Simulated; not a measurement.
# Al5BAs6: properties of a relaxed candidate

The task, for Al5BAs6: get the carriers' masses and see how the gap depends on the functional.

Method: DFT PBE, scalar-relativistic, plane waves, PAW, unless a step names another level.

1 further run of the same task is left out (set aside as unsound or not needed).

## Step 1: Starting point

Symmetry: P31m, No. 157, trigonal system. The conventional cell has a = 6.813 Å, b = 6.813 Å, c = 6.469 Å, α = 90.00°, β = 90.00°, γ = 120.00°. Around Al (site symmetry 3) lie 4 As at 2.47 to 2.53 Å. Al (site symmetry m) is surrounded by 4 As at 2.44 to 2.50 Å. Around B (site symmetry 3m) lie 4 As at 2.13 Å. As (site symmetry 3) is surrounded by 4 Al at 2.44 to 2.47 Å. Around As (site symmetry 3m) lie 1 B at 2.13 Å and 3 Al at 2.45 Å. Around As (site symmetry m) lie 1 B at 2.13 Å and 3 Al at 2.50 to 2.53 Å.

Coordinates:

```xyz
12
Lattice="6.8130 0.0000 0.0000 -3.4065 5.9002 0.0000 0.0000 0.0000 6.4692" Properties=species:S:1:pos:R:3 pbc="T T T"
Al    3.4065    1.9667    0.0124
Al    0.0000    3.9335    0.0124
Al   -1.0898    1.8876    3.2380
Al    2.3167    4.0126    3.2380
Al    2.1796    0.0000    3.2380
B     0.0000    0.0000    6.4593
As    3.4065    1.9667    2.4841
As    0.0000    3.9335    2.4841
As    0.0000    0.0000    2.1226
As   -1.0024    1.7362    5.7274
As    2.4041    4.1640    5.7274
As    2.0047    0.0000    5.7274
```

It is the end of an earlier relaxation with the same method, from a generated guess; it needn't be the stable form of this composition. At a tolerance of 0.02 Å it has space group P31m (No. 157); it has 21.67 Å³/atom, an uncorrected energy of -0.34 eV/atom over the elements and, on its mesh, gap 1.22 eV.

## Step 2: Band edges anywhere in the zone

input.yaml reads:

```yaml
crystal:
  lattice:
    - [6.8129525348, 2.89e-08, 0.0]
    - [-3.4064762924, 5.9001899555, 0.0]
    - [0.0, 0.0, 6.4691813]
  atoms:
    - { symbol: Al, position: [0.6666666667, 0.3333333333, 0.001923] }
    - { symbol: Al, position: [0.3333333333, 0.6666666667, 0.001923] }
    - { symbol: Al, position: [0.0, 0.319914, 0.500528] }
    - { symbol: Al, position: [0.680086, 0.680086, 0.500528] }
    - { symbol: Al, position: [0.319914, 0.0, 0.500528] }
    - { symbol: B, position: [0.0, 0.0, 0.998471] }
    - { symbol: As, position: [0.6666666667, 0.3333333333, 0.383993] }
    - { symbol: As, position: [0.3333333333, 0.6666666667, 0.383993] }
    - { symbol: As, position: [0.0, 0.0, 0.328109] }
    - { symbol: As, position: [0.0, 0.294254, 0.885335] }
    - { symbol: As, position: [0.705746, 0.705746, 0.885335] }
    - { symbol: As, position: [0.294254, 0.0, 0.885335] }
basis:
  ecutwfc: 420
kpoints:
  mp_grid: { grid: [6, 6, 4] }
  band_path: { path: [VBM, CBM], npoints: 2 }
hamiltonian:
  xc: pbe
scf:
  occupations: { method: gaussian, width: 0.02 }
output:
  forces: false
  stress: false
  eigenvalues: true
checkpoint:
  read: start.run
  write: ck
  compress: false
  write_wavefunctions: false
  write_every: 100000
```

The run is started by

```bash
dft run input.yaml --threads 4 --pin off --max-ram 8192MiB --backend cpu --events-out ev --progress --plain --runs-dir out
```

The log of the run, cut to the lines that bear on the results:

```text
[...]
SCF converged after 2 iterations
Free energy (F): -31984.356063 eV
[...]
E sigma→0 (E₀):  -31984.356063 eV
Fermi energy:    7.453107 eV
[...]
--- Band table (eV; the first three rows and the last of 24) ---
[...]
```

Wall time 24 s (4 threads of Intel Xeon Platinum 8375C at 2.90GHz (Ice Lake), shared host); peak memory 0.91 GiB.

start.run is the saved state of the run that this one goes on from.

## Step 3: Levels beside the edges

Edit input.yaml of step 2 so:

```diff
@@ -22,3 +22,2 @@
   mp_grid: { grid: [6, 6, 4] }
-  band_path: { path: [VBM, CBM], npoints: 2 }
 hamiltonian:
@@ -31,2 +30,35 @@
   eigenvalues: true
+  eigenstates:
+    kpoints:
+      - [0.0, 0.0, 0.0]
+      - [0.021686301, -0.010843151, 0.0]
+      - [-0.021686301, 0.010843151, 0.0]
+      - [0.0, 0.018780888, 0.0]
+      - [0.0, -0.018780888, 0.0]
+      - [0.0, 0.0, 0.020592044]
+      - [0.0, 0.0, -0.020592044]
+      - [0.015334531, 0.005612828, 0.0]
+      - [-0.015334531, -0.005612828, 0.0]
+      - [0.015334531, -0.007667265, 0.014560774]
+      - [-0.015334531, 0.007667265, -0.014560774]
+      - [0.0, 0.013280093, 0.014560774]
+      - [0.0, -0.013280093, -0.014560774]
+      - [0.012520592, 0.004582855, 0.011888822]
+      - [-0.012520592, -0.004582855, -0.011888822]
+      - [0.333333, 0.333333, 0.307292]
+      - [0.355019301, 0.322489849, 0.307292]
+      - [0.311646699, 0.344176151, 0.307292]
+      - [0.333333, 0.352113888, 0.307292]
+      - [0.333333, 0.314552112, 0.307292]
+      - [0.333333, 0.333333, 0.327884044]
+      - [0.333333, 0.333333, 0.286699956]
+      - [0.348667531, 0.338945828, 0.307292]
+      - [0.317998469, 0.327720172, 0.307292]
+      - [0.348667531, 0.325665735, 0.321852774]
+      - [0.317998469, 0.341000265, 0.292731226]
+      - [0.333333, 0.346613093, 0.321852774]
+      - [0.333333, 0.320052907, 0.292731226]
+      - [0.345853592, 0.337915855, 0.319180822]
+      - [0.320812408, 0.328750145, 0.295403178]
+    e_range: [-2.678704, 2.678704]
 checkpoint:
```

The run is started by

```bash
dft run input.yaml --threads 4 --pin off --max-ram 8192MiB --backend cpu --events-out ev --progress --plain --runs-dir out
```

The log of the run, cut to the lines that bear on the results:

```text
[...]
NSCF: frozen V_eff on 30 k-points
SCF converged after 2 iterations
Free energy (F): -31984.356063 eV
[...]
E sigma→0 (E₀):  -31984.356063 eV
Fermi energy:    7.453107 eV
[...]
--- Band table (eV; the first three rows and the last of 24) ---
[...]
```

Wall time 12 s (4 threads of Intel Xeon Platinum 8375C at 2.90GHz (Ice Lake), shared host); peak memory 0.88 GiB.

The search puts the valence top at k = (0.000, 0.000, 0.000) and the conduction bottom at (0.333, 0.333, 0.307), 1.18 eV apart.

Effective masses from the curvature, by central differences over 0.02 1/Å, in electron masses along Cartesian directions (n/a: flat, of the wrong sign, or not an extremum):

| carrier | band | x | y | z | [110] | [101] | [011] | [111] |
| --- | --- | --- | --- | --- | --- | --- | --- | --- |
| hole | 54 | 1.05 | 1.05 | 1.01 | 1.05 | 1.10 | 1.03 | 0.99 |
| hole | 53 | 0.10 | 0.10 | 1.01 | 0.10 | 0.19 | 0.19 | 0.15 |
| electron | 55 | 0.33 | 0.33 | 0.29 | 0.33 | 0.31 | 0.31 | 0.31 |

Spin-orbit coupling is left out. With atoms this heavy it splits and remixes the bands at the edges, so these masses, of holes above all, would change.

(Continued in part 2 of 2.)
